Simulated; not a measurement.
# CKO2, charge +1: a pair, distance and slip

Aim: map the energy of CKO₂, charge +1 over two coordinates, and find its wells, ridges and stiffness.

Program: an electronic-structure code. Level of theory: RKS B3LYP-D4/def2-TZVPD. These are calculated values, not measurements.

**1. The starting structure**

4 atoms, charge 1, spin multiplicity 1.

Atoms are counted from 1 here; the program's logs count them from 0.

Bond lengths: K1–O2 2.671 Å, O2–C3 1.185 Å, C3–O4 1.162 Å. Angles: K1–O2–C3 180.0°, O2–C3–O4 180.0°.

Coordinates:

```
K    -0.08482   -0.10434   -2.88269
O    -0.00606   -0.00831   -0.21499
C     0.02848    0.03506    0.96827
O     0.06240    0.07759    2.12942
```

**2. The minimum at this level**

input.yaml

```yaml
crystal:
  periodic: [false, false, false]
  atoms:
    - { symbol: K, position_ang: [-0.084822, -0.104341, -2.88269] }
    - { symbol: O, position_ang: [-0.006059, -0.008313, -0.214995] }
    - { symbol: C, position_ang: [0.028485, 0.035064, 0.968267] }
    - { symbol: O, position_ang: [0.062396, 0.07759, 2.129418] }
total_charge: 1
basis:
  gaussian: { orbitals: def2-TZVPD }
hamiltonian:
  xc: { name: B3LYP }
  dispersion: d4
output:
  forces: true
relax:
  f_tol: 0.003
  max_steps: 120
```

On the command line:

```
$ dft run input.yaml --threads 1 --pin off --max-ram 2560MiB --backend cpu --events-out ev --progress --plain --runs-dir out
```

Log (excerpt; [...] marks lines left out):

```text
Warning: RAYON_NUM_THREADS=1 ignored (pool sized by the plan → 1); use --threads N
[...]
Functional definition: B3LYP
[...]
910 factors; their error is unknown
[...]
mean field -21454.64815374 eV, -788.4437771669 hartree, gradient 3.1e-5 eV, S^2 0.000000; 0 other end points of the search recorded, 0 dependent functions left out
[...]
reference -21454.64841293 eV, -788.4437866922 hartree; 20, 20 occupied and 133, 133 virtual orbitals, 910 factors
relax step   1: F+E_penalty+E_count = -21454.72861500 eV  Δ(F+E_penalty+E_count) = +0.000e0 eV  max|allowed force component| = 1.706e0 eV/Å  Δτ_max = 0.0000 Å  (31 SCF iters, accepted)
[...]
relax step   4: F+E_penalty+E_count = -21454.75095467 eV  Δ(F+E_penalty+E_count) = -2.690e-5 eV  max|allowed force component| = 5.640e-3 eV/Å  Δτ_max = 0.0045 Å  (36 SCF iters, accepted)
[...]
relax step   5: F+E_penalty+E_count = -21454.75095496 eV  Δ(F+E_penalty+E_count) = -2.914e-7 eV  max|allowed force component| = 2.731e-4 eV/Å  Δτ_max = 0.0004 Å  (23 SCF iters, accepted)
910 factors; their error is unknown
mean field -21454.66981288 eV, -788.4445731258 hartree, gradient 2.3e-5 eV, S^2 0.000000; 1 other end points of the search recorded, 0 dependent functions left out
[...]
reference -21454.67007190 eV, -788.4445826446 hartree; 20, 20 occupied and 133, 133 virtual orbitals, 910 factors
Total energy: -21454.75121398 eV, -788.4475645612 hartree
Atom 0 at    -0.085143    -0.105009    -2.896492 Å, force     0.000012    -0.000024    -0.000006 eV/Å
Atom 1 at    -0.005697    -0.007306    -0.196749 Å, force    -0.000057     0.000119     0.000061 eV/Å
Atom 2 at     0.028620     0.035306     0.973669 Å, force     0.000060    -0.000144    -0.000273 eV/Å
Atom 3 at     0.062220     0.077009     2.119572 Å, force    -0.000014     0.000048     0.000218 eV/Å
Dipole moment:    -0.050541    -0.062299    -1.718986 e Å
```

Run time: 32 s. Hardware: 1 thread of Arm Neoverse V2, shared host; peak memory 0.28 GiB.

Step by step:

```csv
step,energy from step 1 (eV),largest force component (eV/Å)
1,0.0000,1.7059
2,-0.0221,0.1449
3,-0.0223,0.0192
4,-0.0223,0.0056
5,-0.0223,0.0003
```

Bonds that changed most:

```
 bond  before (Å)  after (Å)  change (Å)
K1–O2       2.671      2.703      +0.032
C3–O4       1.162      1.147      -0.015
O2–C3       1.185      1.172      -0.013
```

**3. Reference: CO₂ by itself**

input.yaml

```yaml
crystal:
  periodic: [false, false, false]
  atoms:
    - { symbol: O, position_ang: [-0.005697, -0.007306, -0.196749] }
    - { symbol: C, position_ang: [0.02862, 0.035306, 0.973669] }
    - { symbol: O, position_ang: [0.06222, 0.077009, 2.119572] }
basis:
  gaussian: { orbitals: def2-TZVPD }
hamiltonian:
  xc: { name: B3LYP }
  dispersion: d4
output:
  forces: true
```

On the command line:

```
$ dft run input.yaml --threads 1 --pin off --max-ram 2560MiB --backend cpu --events-out ev --progress --plain --runs-dir out
```

Log (excerpt; [...] marks lines left out):

```text
Warning: RAYON_NUM_THREADS=1 ignored (pool sized by the plan → 1); use --threads N
[...]
[... 1 set-up line as earlier in the session ...]
[...]
542 factors; their error is unknown
[...]
mean field -5133.97912046 eV, -188.6702527409 hartree, gradient 3.1e-5 eV, S^2 0.000000; 0 other end points of the search recorded, 0 dependent functions left out
[...]
reference -5133.97934277 eV, -188.6702609107 hartree; 11, 11 occupied and 106, 106 virtual orbitals, 542 factors
Total energy: -5134.02271786 eV, -188.6718549156 hartree
Atom 0 at    -0.005697    -0.007306    -0.196749 Å, force     0.030770     0.038276     1.049655 eV/Å
Atom 1 at     0.028620     0.035306     0.973669 Å, force    -0.067038    -0.083361    -2.286785 eV/Å
Atom 2 at     0.062220     0.077009     2.119572 Å, force     0.036268     0.045085     1.237129 eV/Å
Dipole moment:     0.000884     0.001102     0.030162 e Å
```

Run time: 1.6 s. Hardware: 1 thread of Arm Neoverse V2, shared host; peak memory 0.14 GiB.

**4. The part K+ alone**

input.yaml

```yaml
crystal:
  periodic: [false, false, false]
  atoms:
    - { symbol: K, position_ang: [-0.085143, -0.105009, -2.896492] }
total_charge: 1
basis:
  gaussian: { orbitals: def2-TZVPD }
hamiltonian:
  xc: { name: B3LYP }
```

On the command line:

```
$ dft run input.yaml --threads 1 --pin off --max-ram 2560MiB --backend cpu --events-out ev --progress --plain --runs-dir out
```

Log:

```text
Warning: RAYON_NUM_THREADS=1 ignored (pool sized by the plan → 1); use --threads N
Engine: dft, aarch64-unknown-linux-gnu
[... 1 set-up line as earlier in the session ...]
  parameter a0 = 0.2
  parameter ax = 0.72
  parameter ac = 0.81
  exchange = (1 - a0 - ax)*slater_x + ax*b88_x + a0*exact_x
  correlation = (1 - ac)*vwn_rpa_c + ac*lyp_c
294 factors; their error is unknown
mean field evaluation 1: about -16320.2476 eV, gradient 1.0e0 eV
mean field evaluation 2: about -16320.2493 eV, gradient 6.0e-1 eV
mean field evaluation 4: about -16320.3090 eV, gradient 3.6e-2 eV
mean field evaluation 8: about -16320.3090 eV, gradient 6.1e-5 eV
mean field -16320.30898905 eV, -599.7602930450 hartree, gradient 6.1e-5 eV, S^2 0.000000; 0 other end points of the search recorded, 0 dependent functions left out
reference -16320.30913008 eV, -599.7602982276 hartree; 9, 9 occupied and 27, 27 virtual orbitals, 294 factors
Total energy: -16320.30913008 eV, -599.7602982276 hartree
```

Wall time 0.46 s (1 thread of Arm Neoverse V2, shared host); peak memory 0.078 GiB.

**5. The grid**

- separation of O2 and K1 along their line in the relaxed pair: 9 values from 2.270 to 4.270 Å
- sideways slip of K1: 9 values from −2.20 to 2.20 Å

Nothing else is relaxed (both partners rigid). Energies count from the ion and the molecule far apart, frozen as in the relaxed pair, each in its own basis (no counterpoise correction). Points are written as (first, second).

Below, 2 of the grid's runs; all are launched alike.

**6. Point (2.270 Å, 2.20 Å)**

input.yaml

```yaml
crystal:
  periodic: [false, false, false]
  atoms:
    - { symbol: K, position_ang: [0.912836, -2.05596, -2.422106] }
    - { symbol: O, position_ang: [-0.005697, -0.007306, -0.196749] }
    - { symbol: C, position_ang: [0.02862, 0.035306, 0.973669] }
    - { symbol: O, position_ang: [0.06222, 0.077009, 2.119572] }
total_charge: 1
basis:
  gaussian: { orbitals: def2-TZVPD }
hamiltonian:
  xc: { name: B3LYP }
  dispersion: d4
output:
  forces: true
```

On the command line:

```
$ dft run input.yaml --threads 1 --pin off --max-ram 2560MiB --backend cpu --events-out ev --progress --plain --runs-dir out
```

Log (excerpt; [...] marks lines left out):

```text
Warning: RAYON_NUM_THREADS=1 ignored (pool sized by the plan → 1); use --threads N
[...]
[... 1 set-up line as earlier in the session ...]
[...]
910 factors; their error is unknown
[...]
mean field -21454.53119294 eV, -788.4394789369 hartree, gradient 2.6e-5 eV, S^2 0.000000; 0 other end points of the search recorded, 0 dependent functions left out
[...]
reference -21454.53146118 eV, -788.4394887947 hartree; 20, 20 occupied and 133, 133 virtual orbitals, 910 factors
Total energy: -21454.66167963 eV, -788.4442742343 hartree
Atom 0 at     0.912836    -2.055960    -2.422106 Å, force    -0.026089     0.050910    -0.013367 eV/Å
Atom 1 at    -0.005697    -0.007306    -0.196749 Å, force     0.094357    -0.171945     0.176510 eV/Å
Atom 2 at     0.028620     0.035306     0.973669 Å, force    -0.080946     0.116521    -0.477446 eV/Å
Atom 3 at     0.062220     0.077009     2.119572 Å, force     0.012679     0.004514     0.314303 eV/Å
Dipole moment:     0.440174    -1.030033    -1.574465 e Å
```

Wall time 5.2 s (1 thread of Arm Neoverse V2, shared host); peak memory 0.27 GiB.

Energy on the map's scale: −31.8 kJ/mol.

**7. Grid point (2.777 Å, 0.00 Å)**

Edit input.yaml of step 6 so:

```diff
@@ -3,3 +3,3 @@
   atoms:
-    - { symbol: K, position_ang: [0.912836, -2.05596, -2.422106] }
+    - { symbol: K, position_ang: [-0.087327, -0.107696, -2.970733] }
     - { symbol: O, position_ang: [-0.005697, -0.007306, -0.196749] }
```

On the command line:

```
$ dft run input.yaml --threads 1 --pin off --max-ram 2560MiB --backend cpu --events-out ev --progress --plain --runs-dir out
```

Log (excerpt; [...] marks lines left out):

```text
Warning: RAYON_NUM_THREADS=1 ignored (pool sized by the plan → 1); use --threads N
[...]
[... 1 set-up line as earlier in the session ...]
[...]
910 factors; their error is unknown
[...]
mean field -21454.66508830 eV, -788.4443995008 hartree, gradient 2.5e-5 eV, S^2 0.000000; 0 other end points of the search recorded, 0 dependent functions left out
[...]
reference -21454.66534860 eV, -788.4444090664 hartree; 20, 20 occupied and 133, 133 virtual orbitals, 910 factors
Total energy: -21454.74845302 eV, -788.4474630978 hartree
Atom 0 at    -0.087327    -0.107696    -2.970733 Å, force     0.001999     0.002425     0.067580 eV/Å
Atom 1 at    -0.005697    -0.007306    -0.196749 Å, force    -0.000618    -0.000558    -0.018866 eV/Å
Atom 2 at     0.028620     0.035306     0.973669 Å, force    -0.002668    -0.003534    -0.093345 eV/Å
Atom 3 at     0.062220     0.077009     2.119572 Å, force     0.001287     0.001668     0.044631 eV/Å
Dipole moment:    -0.052091    -0.064207    -1.771696 e Å
```

It took 5.3 s on 1 thread of Arm Neoverse V2, shared host; peak memory 0.27 GiB.

On the map this point reads −40.2 kJ/mol.

**8. Energy over the grid**

67 points were computed, 14 more follow by symmetry. Energies in kJ/mol, from the ion and the molecule far apart, frozen as in the relaxed pair, each in its own basis (no counterpoise correction):

```
sideways slip of K1 (Å) ↓, separation of O2 and K1 along their line in the relaxed pair (Å) →  2.270  2.379  2.557  2.777  3.028  3.306  3.607  3.929  4.270
                                                                                         2.20  −31.8  −31.6  −29.8  −26.9  −23.5  −20.0  −16.8  −13.9  −11.4
                                                                                         1.65  −34.8  −34.8  −34.7  −34.0  −30.2  −25.5  −21.1  −17.1  −13.8
                                                                                         1.10  −34.3  −37.1  −38.0  −36.9  −35.4  −30.5  −25.0  −20.0  −15.9
                                                                                         0.55  −23.4  −33.0  −39.2  −39.3  −37.5  −33.9  −27.7  −22.1  −17.4
                                                                                         0.00  −15.4  −29.1  −38.8  −40.2  −38.1  −35.0  −28.7  −22.8  −17.9
                                                                                        −0.55  −23.4  −33.0  −39.2  −39.3  −37.5  −33.9  −27.7  −22.1  −17.4
                                                                                        −1.10  −34.3  −37.1  −38.0  −36.8  −35.4  −30.5  −25.0  −20.0  −15.9
                                                                                        −1.65  −34.8  −34.8  −34.7  −34.0  −30.2  −25.5  −21.1  −17.1  −13.8
                                                                                        −2.20  −31.8  −31.6  −29.8  −26.9  −23.5  −20.0  −16.8  −13.9  −11.4
```

On the same grid, largest force on an atom (eV/Å):

```
sideways slip of K1 (Å) ↓, separation of O2 and K1 along their line in the relaxed pair (Å) →  2.270  2.379  2.557  2.777  3.028  3.306  3.607  3.929  4.270
                                                                                         2.20   0.50   0.57   0.67   0.79   0.91   1.03   1.15   1.25   1.35
                                                                                         1.65   0.22   0.22   0.37   0.55   0.71   0.87   1.02   1.15   1.27
                                                                                         1.10   0.40   0.17   0.14   0.31   0.54   0.74   0.91   1.06   1.20
                                                                                         0.55   1.23   0.66   0.14   0.15   0.42   0.65   0.84   1.01   1.15
                                                                                         0.00   1.71   0.95   0.26   0.09   0.37   0.61   0.81   0.99   1.14
                                                                                        −0.55   1.23   0.66   0.14   0.15   0.42   0.65   0.84   1.01   1.15
                                                                                        −1.10   0.40   0.17   0.14   0.31   0.54   0.74   0.91   1.06   1.20
                                                                                        −1.65   0.22   0.22   0.37   0.55   0.71   0.87   1.02   1.15   1.27
                                                                                        −2.20   0.50   0.57   0.67   0.79   0.91   1.03   1.15   1.25   1.35
```

**9. Outcome**

```
                       quantity                                                                             value
                   lowest point                                                   (2.777 Å, 0.00 Å), −40.2 kJ/mol
         highest computed point                                  (4.270 Å, −2.20 Å), 28.8 kJ/mol above the lowest
largest force on an atom (eV/Å)  0.09 at (2.777 Å, 0.00 Å) to 1.71 at (2.270 Å, 0.00 Å); 0.09 at the lowest point
        time for the whole task                                                  6.6 min on 1 thread, shared host
```

**Reading.** The lowest computed point is at (2.777 Å, 0.00 Å), −40.2 kJ/mol from the ion and the molecule far apart, frozen as in the relaxed pair, each in its own basis (no counterpoise correction). The grid is coarse, so the true minimum lies between grid points and may sit elsewhere than the lowest one. No other kind of well shows on this grid. The highest computed point, (4.270 Å, −2.20 Å), lies 28.8 kJ/mol above the lowest. Without a counterpoise correction the wells come out somewhat too deep.
